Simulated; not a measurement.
# RbFe2As2 (I4/mmm): equation of state, part 2 of 4

How stiff is RbFe2As2 (I4/mmm)? Energies and pressures are computed at volumes on both sides of the relaxed cell and fitted.

DFT PBE, scalar-relativistic, plane waves, PAW. Spin polarisation is switched off on purpose; where the compound carries moments, volume, stiffness and gap are then not the real material's.

## 3. Scaling the volume by 1.020

input.yaml

```yaml
crystal:
  lattice:
    - [-1.9071546845, 1.9071546845, 7.3537203842]
    - [1.9071546845, -1.9071546845, 7.3537203842]
    - [1.9071546845, 1.9071546845, -7.3537203842]
  atoms:
    - { symbol: Rb, position: [0.0, 0.0, 0.0] }
    - { symbol: Fe, position: [0.75, 0.25, 0.5] }
    - { symbol: Fe, position: [0.25, 0.75, 0.5] }
    - { symbol: As, position: [0.342101234, 0.342101234, 0.0] }
    - { symbol: As, position: [0.657898766, 0.657898766, 0.0] }
basis:
  ecutwfc: 420
  ecutrho_ratio: 4
kpoints:
  mp_grid: { grid: [14, 14, 14] }
hamiltonian:
  xc: pbe
scf:
  occupations: { method: gaussian, width: 0.05 }
output:
  forces: true
  stress: true
  eigenvalues: true
relax:
  f_tol: 0.01
  max_steps: 40
  cell: { stress_tol: 0.1, fix: [volume] }
```

Launch:

```console
dft run input.yaml --threads 1 --pin off --max-ram 2560MiB --backend cpu --events-out ev --progress --plain --runs-dir out
```

Output:

```text
Warning: RAYON_NUM_THREADS=1 ignored (pool sized by the plan → 1); use --threads N
basis.fft_grid_basis auto: the FFT boxes are laid along the combinations [[1, 0, 1], [0, 1, 1], [0, 0, 1]] of the cell's own vectors, 3.814, 3.814 and 7.833 Å long. The dense box has 27×27×54 points. Along the cell's own vectors, as sized, it would have 54×54×54, 4.00 times as many. Of the 16 symmetry operations that the crystal satisfies within crystal.symmetry.tolerance (time reversal apart; of a slab, those that keep its plane) the dense box along the cell's own vectors carries 16, and the one as laid loses 12 of those. basis.fft_grid_basis: typed keeps the cell's own vectors: state it where this run's energies or levels are differenced outside the engine with another run's, or held beside a run that keeps those vectors.
Engine: dft, aarch64-unknown-linux-gnu
Pseudopotentials: kind: paw
Pseudopotential: Rb, paw, valence charge 9, recommended cutoff 420 eV (normal), Rb.paw
Pseudopotential: Fe, paw, valence charge 16, recommended cutoff 420 eV (normal), Fe.paw
Pseudopotential: As, paw, valence charge 15, recommended cutoff 420 eV (normal), As.paw
Functional definition: PBE
  parameter kappa = 0.804
  parameter beta = 0.06672455060314922
  exchange = pbe_x(kappa = kappa, mu = beta*pi^2/3)
  correlation = pbe_c(beta = beta)
Crystal: 5 atoms, lattice volume = 106.989 Å³
Basis set: ecut = 420 eV, 2101 PW (Γ), FFT grids on a1+a3, a2+a3, a3, exchange–correlation on 54×54×108 points (8 copies of the dense FFT grid, shifted against one another)
Bands: 43, of which v1, the nominal top of the filled ones, is band 36 counted from 1 (35 counted from 0)
Symmetry: 16 space group operations
Space group: I4/mmm (ITA 139), of the structure as read, at distance tolerance 4.7e-5 Å
k-points: 244 of 2744
Non-local potential: Rb, projectors of the file, l = 0: 3, l = 1: 2, l = 2: 2
Non-local potential: Fe, projectors of the file, l = 0: 3, l = 1: 2, l = 2: 3, l = 3: 1
Non-local potential: As, projectors of the file, l = 0: 2, l = 1: 2, l = 2: 3, l = 3: 1
PAW form: soft (Blöchl's): semilocal exchange-correlation on the pseudo side does not see the compensation charge
PAW one-centre angular grid: Rb, 110 points (default); XC on 64 Gauss nodes
PAW one-centre angular grid: Fe, 590 points (default); XC on 64 Gauss nodes
PAW one-centre angular grid: As, 590 points (default); XC on 64 Gauss nodes
Initial density: superposition of atomic densities (neutral atoms: chi_scale 0, normalization atom), corrected by the library's trained network
Initial wavefunctions: pseudopotential atomic-orbital guess
Functional: x = pbe(κ = 0.804, μ = 0.2195149727645171), c = pbe(β = 0.06672455060314922)
SCF iter   1: F=—  HF=-21941.886519 eV  |F-HF|=—  |Δ(HF+E_count)|=         —  Δρ=9.35e-3  dr2=1.06e-1  ethr=1.77e-3  ⟨swp⟩=6.6  Hψ=39858  notcnv=0  defer=3
preconditioner: auto → LDOS  [metal: Δε(μ)=0.000 eV  Ē_g=7.608 eV  σ=0.050 eV  W_gap=0.00  n_scr=32 (ndim 8)  ℏωp=20.6 eV  f_vac=0.063  D(μ)=5.77/eV (n_scr^D=50)  β→1.0]
SCF iter   2: F=—  HF=-21941.898757 eV  |F-HF|=—  |Δ(HF+E_count)|=   1.22e-2  Δρ=1.44e-2  dr2=2.31e-1  ethr=1.50e-4  ⟨swp⟩=2.8  Hψ=16175  notcnv=0  defer=675
SCF iter   3: F=—  HF=-21941.878708 eV  |F-HF|=—  |Δ(HF+E_count)|=   2.00e-2  Δρ=2.25e-3  dr2=5.16e-3  ethr=1.50e-4  ⟨swp⟩=2.1  Hψ=12981  notcnv=0  defer=675
SCF iter   4: F=—  HF=-21941.878366 eV  |F-HF|=—  |Δ(HF+E_count)|=   3.42e-4  Δρ=9.85e-4  dr2=3.78e-4  ethr=7.27e-6  ⟨swp⟩=2.0  Hψ=13407  notcnv=0  defer=675
SCF iter   5: F=—  HF=-21941.878245 eV  |F-HF|=—  |Δ(HF+E_count)|=   1.21e-4  Δρ=1.16e-4  dr2=1.17e-5  ethr=5.33e-7  ⟨swp⟩=2.0  Hψ=12367  notcnv=0  defer=675
SCF iter   6: F=—  HF=-21941.878239 eV  |F-HF|=—  |Δ(HF+E_count)|=   5.75e-6  Δρ=2.82e-5  dr2=9.94e-7  ethr=1.65e-8  ⟨swp⟩=2.1  Hψ=12740  notcnv=0  defer=675
SCF iter   7: F=-21941.878239 eV  HF=-21941.878239 eV  |F-HF|=2.18e-8  |Δ(HF+E_count)|=   1.03e-7  Δρ=6.46e-6  dr2=3.46e-8  ethr=1.41e-10  ⟨swp⟩=9.9  Hψ=46731  notcnv=0
SCF 1 converged in 7 iterations: F = -21941.878239 eV  dr2 = 3.46e-8
relax step   1: F+E_penalty+E_count = -21941.87823885 eV  Δ(F+E_penalty+E_count) = +0.000e0 eV  max|allowed force component| = 2.442e-1 eV/Å  Δτ_max = 0.0000 Å  P = -1.582 GPa  Ω = 106.989 Å³  fix = [volume]  reactions: volume -1.582 GPa  (7 SCF iters, dr2 threshold 1.00e-7 eV, accepted)
Basis set: ecut = 420 eV, 2109 PW (Γ), FFT grids on a1+a3, a2+a3, a3, exchange–correlation on 54×54×108 points (8 copies of the dense FFT grid, shifted against one another)
Initial density: handed on by an earlier stage of this run
Initial wavefunctions: those handed on with the density
iter 1 solved again at ethr=8.13e-7 eV; its pass at ethr=3.10e-3 eV (dr2=5.77e-4 eV) is discarded
SCF iter   1: F=—  HF=-21941.882961 eV  |F-HF|=—  |Δ(HF+E_count)|=         —  Δρ=9.35e-4  dr2=5.38e-4  ethr=8.13e-7  ⟨swp⟩=2.2  Hψ=45816  notcnv=0
preconditioner: auto → LDOS  [metal: Δε(μ)=0.003 eV  Ē_g=7.632 eV  σ=0.050 eV  W_gap=0.03  n_scr=32 (ndim 8)  ℏωp=20.6 eV  f_vac=0.061  D(μ)=5.99/eV (n_scr^D=50)  β→1.0]
SCF iter   2: F=—  HF=-21941.882958 eV  |F-HF|=—  |Δ(HF+E_count)|=   3.23e-6  Δρ=7.76e-4  dr2=4.99e-4  ethr=7.58e-7  ⟨swp⟩=2.0  Hψ=17190  notcnv=0
SCF iter   3: F=—  HF=-21941.882870 eV  |F-HF|=—  |Δ(HF+E_count)|=   8.76e-5  Δρ=4.10e-4  dr2=1.36e-4  ethr=7.02e-7  ⟨swp⟩=2.4  Hψ=16474  notcnv=0
SCF iter   4: F=—  HF=-21941.882855 eV  |F-HF|=—  |Δ(HF+E_count)|=   1.51e-5  Δρ=1.17e-4  dr2=1.08e-5  ethr=1.91e-7  ⟨swp⟩=2.0  Hψ=11247  notcnv=0
SCF iter   5: F=-21941.882853 eV  HF=-21941.882853 eV  |F-HF|=3.59e-7  |Δ(HF+E_count)|=   2.02e-6  Δρ=2.17e-5  dr2=4.58e-7  ethr=7.04e-10  ⟨swp⟩=3.1  Hψ=42329  notcnv=0
SCF 2 converged in 5 iterations: F = -21941.882853 eV  dr2 = 4.58e-7
relax step   2: F+E_penalty+E_count = -21941.88285296 eV  Δ(F+E_penalty+E_count) = -4.614e-3 eV  max|allowed force component| = 9.065e-2 eV/Å  Δτ_max = 0.0133 Å  P = -1.074 GPa  Ω = 106.989 Å³  energy of the carried Pulay correction = -2.885e-18 eV  fix = [volume]  reactions: volume -1.074 GPa  (5 SCF iters, dr2 threshold 5.00e-7 eV, accepted)
iter 1 solved again at ethr=4.86e-7 eV; its pass at ethr=3.10e-3 eV (dr2=3.45e-4 eV) is discarded
SCF iter   1: F=—  HF=-21941.883595 eV  |F-HF|=—  |Δ(HF+E_count)|=         —  Δρ=6.61e-4  dr2=3.37e-4  ethr=4.86e-7  ⟨swp⟩=2.0  Hψ=40727  notcnv=0
preconditioner: auto → LDOS  [metal: Δε(μ)=0.001 eV  Ē_g=7.644 eV  σ=0.050 eV  W_gap=0.01  n_scr=32 (ndim 8)  ℏωp=20.6 eV  f_vac=0.063  D(μ)=5.88/eV (n_scr^D=50)  β→1.0]
SCF iter   2: F=—  HF=-21941.883596 eV  |F-HF|=—  |Δ(HF+E_count)|=   5.46e-7  Δρ=6.15e-4  dr2=3.25e-4  ethr=4.74e-7  ⟨swp⟩=2.0  Hψ=16248  notcnv=0
SCF iter   3: F=—  HF=-21941.883558 eV  |F-HF|=—  |Δ(HF+E_count)|=   3.74e-5  Δρ=2.66e-4  dr2=5.95e-5  ethr=4.58e-7  ⟨swp⟩=2.0  Hψ=13280  notcnv=0
SCF iter   4: F=—  HF=-21941.883552 eV  |F-HF|=—  |Δ(HF+E_count)|=   6.64e-6  Δρ=6.26e-5  dr2=3.23e-6  ethr=8.38e-8  ⟨swp⟩=2.0  Hψ=11780  notcnv=0
SCF iter   5: F=-21941.883551 eV  HF=-21941.883551 eV  |F-HF|=1.64e-7  |Δ(HF+E_count)|=   3.85e-7  Δρ=1.20e-5  dr2=1.89e-7  ethr=7.04e-10  ⟨swp⟩=3.0  Hψ=40906  notcnv=0
SCF 3 converged in 5 iterations: F = -21941.883551 eV  dr2 = 1.89e-7
relax step   3: F+E_penalty+E_count = -21941.88355100 eV  Δ(F+E_penalty+E_count) = -6.980e-4 eV  max|allowed force component| = 4.363e-3 eV/Å  Δτ_max = 0.0076 Å  P = -0.787 GPa  Ω = 106.989 Å³  energy of the carried Pulay correction = -2.019e-17 eV  fix = [volume]  reactions: volume -0.787 GPa  (5 SCF iters, dr2 threshold 5.00e-7 eV, accepted)
Initial wavefunctions: pseudopotential atomic-orbital guess (no wavefunctions were taken with the density)
iter 1 solved again at ethr=3.69e-7 eV; its pass at ethr=3.10e-3 eV (dr2=2.62e-4 eV) is discarded
SCF iter   1: F=—  HF=-21941.883297 eV  |F-HF|=—  |Δ(HF+E_count)|=         —  Δρ=1.14e-4  dr2=6.29e-7  ethr=3.69e-7  ⟨swp⟩=3.0  Hψ=65440  notcnv=0
preconditioner: auto → LDOS  [metal: Δε(μ)=0.001 eV  Ē_g=7.644 eV  σ=0.050 eV  W_gap=0.02  n_scr=32 (ndim 8)  ℏωp=20.6 eV  f_vac=0.063  D(μ)=5.89/eV (n_scr^D=50)  β→1.0]
SCF iter   2: F=—  HF=-21941.883550 eV  |F-HF|=—  |Δ(HF+E_count)|=   2.54e-4  Δρ=2.42e-5  dr2=7.70e-7  ethr=8.86e-10  ⟨swp⟩=2.9  Hψ=20274  notcnv=0
SCF iter   3: F=—  HF=-21941.883550 eV  |F-HF|=—  |Δ(HF+E_count)|=   4.02e-8  Δρ=1.37e-5  dr2=1.64e-7  ethr=8.86e-10  ⟨swp⟩=2.0  Hψ=12430  notcnv=0
SCF iter   4: F=—  HF=-21941.883550 eV  |F-HF|=—  |Δ(HF+E_count)|=   1.85e-8  Δρ=1.36e-6  dr2=6.07e-9  ethr=2.31e-10  ⟨swp⟩=2.0  Hψ=12686  notcnv=0
SCF iter   5: F=—  HF=-21941.883550 eV  |F-HF|=—  |Δ(HF+E_count)|=  9.79e-10  Δρ=6.04e-7  dr2=5.59e-10  ethr=8.56e-12  ⟨swp⟩=2.2  Hψ=13419  notcnv=0
SCF iter   6: F=-21941.883550 eV  HF=-21941.883550 eV  |F-HF|=2.55e-11  |Δ(HF+E_count)|=  9.82e-11  Δρ=2.71e-7  dr2=3.51e-11  ethr=1.00e-12  ⟨swp⟩=4.2  Hψ=35841  notcnv=0
SCF 4 converged in 6 iterations: F = -21941.883550 eV  dr2 = 3.51e-11
relax step   4: F+E_penalty+E_count = -21941.88355034 eV  Δ(F+E_penalty+E_count) = +6.640e-7 eV  max|allowed force component| = 4.323e-3 eV/Å  Δτ_max = 0.0000 Å  P = -0.787 GPa  Ω = 106.989 Å³  fix = [volume]  reactions: volume -0.787 GPa  stress off target by 6.03e-2 GPa on what of the cell is left free  SCF on the basis re-selected at this cell (its energy is not comparable with the rows above)  (6 SCF iters)
basis re-selected at this cell: Δ(F+E_penalty+E_count) = +6.640e-7 eV, ΔP = +0.000 GPa vs the last step (what re-selecting the basis moved, of the pressure what is left beyond the Pulay correction that the steps carried, after the strain that the cell walked since its last selection, with what the two solves' SCF thresholds leave and, on support functions, any second-order correction that the steps lacked; it is no measure of the basis error at this ecutwfc). This SCF's stress stands 6.03e-2 GPa from its target on what of the cell is left free (relax.cell.stress_tol is 1.00e-1 GPa) and its largest allowed force component is 4.32e-3 eV/Å (relax.f_tol is 1.00e-2 eV/Å): within both
SCF converged after 6 iterations
Free energy (F): -21941.883550 eV
Harris-Foulkes:  -21941.883550 eV  (|F-HF|=2.55e-11)
Internal energy: -21941.876184 eV  (E = F + TS)
E sigma→0 (E₀):  -21941.879867 eV
Entropy (-TS):   -0.007367 eV (-1.473 meV/atom)
Fermi energy:    9.888421 eV
--- Per-component energies (eV) ---
  E_band       = -1186.234322
  E_kinetic    = 1109.829136
  E_local      = -14041.678205  (includes V_loc(G=0)·N_el)
  E_nonlocal   = -732.618332
  E_hartree    = 6626.124484
  E_xc         = -526.824869
  E_vxc        = -601.849191  (∫ρ·V_xc dr)
  E_paw        = -9021.364300  (= ΣΔE_a)
  E_vpaw       = -172.168074  (= ΣTr[D̂ρ^β])
  E_aug_tail   = 0.001775  (compensation charges beyond the density's cutoff)
  E_ewald      = -5355.345872
  E_smearing   = -0.007367  (= −TS)
  E_closure    = 0.000000  (closes the sum)
  Σ components = -21941.883550   (vs F -21941.883550, Δ=0.00e0)
--- Forces (eV/Å), atoms counted from 1 ---
  atom   1  Rb     0.00000000     0.00000000    -0.00000000
  atom   2  Fe     0.00000000     0.00000000     0.00000000
  atom   3  Fe     0.00000000     0.00000000     0.00000000
  atom   4  As     0.00000000     0.00000000    -0.00432311
  atom   5  As     0.00000000     0.00000000     0.00432311
  max |Σ_I F_I| component: 1.41e-18 eV/Å
--- Stress (GPa, compression-positive) ---
       -0.756425       0.000000       0.000000
        0.000000      -0.756425       0.000000
        0.000000       0.000000      -0.846819
  P = ⅓ Tr σ = -0.7866 GPa (-7.866 kbar)
--- Band table (eV; the first three rows and the last of 244) ---
  k-point 0: bands = ["-76.5034", "-76.4805", "-42.7283", "-42.7283", "-42.6192", "-42.6192", "-42.4409", "-42.4156", "-25.1272", "-25.1241", "-25.1114", "-25.1102", "-25.1092", "-25.1092", "-25.1092", "-25.1092", "-25.0908", "-25.0908", "-17.6135", "-2.0722", "-2.0169", "-1.4898", "-1.4898", "-0.3385", "5.4278", "6.2464", "6.9692", "6.9692", "7.6711", "8.0609", "8.0609", "9.4711", "9.5590", "10.1292", "10.4848", "10.4848", "10.8558", "11.9811", "12.9555", "13.3212", "13.3212", "13.3899", "14.4210"]
  k-point 1: bands = ["-76.5029", "-76.4810", "-42.7290", "-42.7224", "-42.6253", "-42.6187", "-42.4402", "-42.4162", "-25.1270", "-25.1240", "-25.1114", "-25.1102", "-25.1094", "-25.1094", "-25.1092", "-25.1092", "-25.0907", "-25.0907", "-17.6087", "-2.0370", "-1.9855", "-1.5186", "-1.4886", "-0.3507", "5.5255", "6.2874", "6.8405", "6.9970", "7.7330", "7.8464", "8.0302", "9.5050", "9.5547", "10.0709", "10.2745", "10.2761", "11.0041", "12.0327", "12.5067", "12.7145", "13.7563", "13.9952", "14.7012"]
  k-point 2: bands = ["-76.5012", "-76.4826", "-42.7310", "-42.7058", "-42.6426", "-42.6172", "-42.4384", "-42.4179", "-25.1263", "-25.1238", "-25.1114", "-25.1104", "-25.1098", "-25.1098", "-25.1093", "-25.1092", "-25.0905", "-25.0905", "-17.5951", "-1.9743", "-1.8992", "-1.5980", "-1.4371", "-0.3811", "5.7685", "6.4093", "6.5590", "7.0746", "7.3092", "7.8790", "7.9496", "9.5201", "9.5585", "9.8459", "9.9190", "9.9763", "11.1474", "12.0355", "12.0857", "12.0931", "14.1876", "14.6300", "15.3112"]
  k-point 243: bands = ["-76.5034", "-76.4805", "-42.7283", "-42.7283", "-42.6192", "-42.6192", "-42.4409", "-42.4156", "-25.1272", "-25.1241", "-25.1114", "-25.1102", "-25.1092", "-25.1092", "-25.1092", "-25.1092", "-25.0909", "-25.0907", "-17.6135", "-2.4749", "-1.4897", "-1.4897", "-1.2281", "-0.7726", "5.8368", "5.9525", "6.9440", "6.9440", "7.6711", "8.0955", "8.0955", "9.5360", "10.0702", "10.1133", "10.1295", "10.5272", "10.5272", "10.8558", "13.1424", "13.1424", "13.5867", "14.3663", "15.1043"]
--- Relaxed structure (3 steps of the walk, 3 accepted, 1 SCFs on fresh bases) ---
  F+E_penalty+E_count = -21941.88355034 eV   max|allowed force component| = 4.323e-3 eV/Å   (the final SCF, on the basis selected at the relaxed cell)
  cell:  # Å, volume = 106.9890 Å³
    - [-1.9039708115910166, 1.9039708115910166, 7.378335138967915]
    - [1.9039708115910166, -1.9039708115910166, 7.378335138967915]
    - [1.9039708115910166, 1.9039708115910166, -7.378335138967915]
  atoms:
    - { symbol: Rb, position: [4.7179478830986985e-20, 4.7179478830987003e-20, 1.6291634303947672e-35] }
    - { symbol: Fe, position: [0.7499999999999999, 0.24999999999999997, 0.49999999999999994] }
    - { symbol: Fe, position: [0.24999999999999997, 0.7499999999999999, 0.49999999999999994] }
    - { symbol: As, position: [0.3406856691365982, 0.3406856691365982, 2.2653529405033714e-36] }
    - { symbol: As, position: [0.6593143308634016, 0.6593143308634016, 2.6642480338175e-36] }
```

Wall time 4.5 min (1 thread of Arm Neoverse V1, shared host); peak memory 0.96 GiB.

Step by step:

```csv
step,energy from step 1 (meV/atom),largest force component (eV/Å),pressure (GPa),volume (Å³/atom)
1,0.0,0.244,-1.58,21.398
2,-0.9,0.091,-1.07,21.398
3,-1.1,0.004,-0.79,21.398
4,-1.1,0.004,-0.79,21.398
```

Step 1 is the start. Step 4 repeats the geometry before it on a plane-wave basis chosen anew for the final cell, which leaves the energy as it was.

Result: volume 21.398 Å³/atom, pressure -0.79 GPa, a metal on this mesh.

(Part 2 of 4 ends here.)
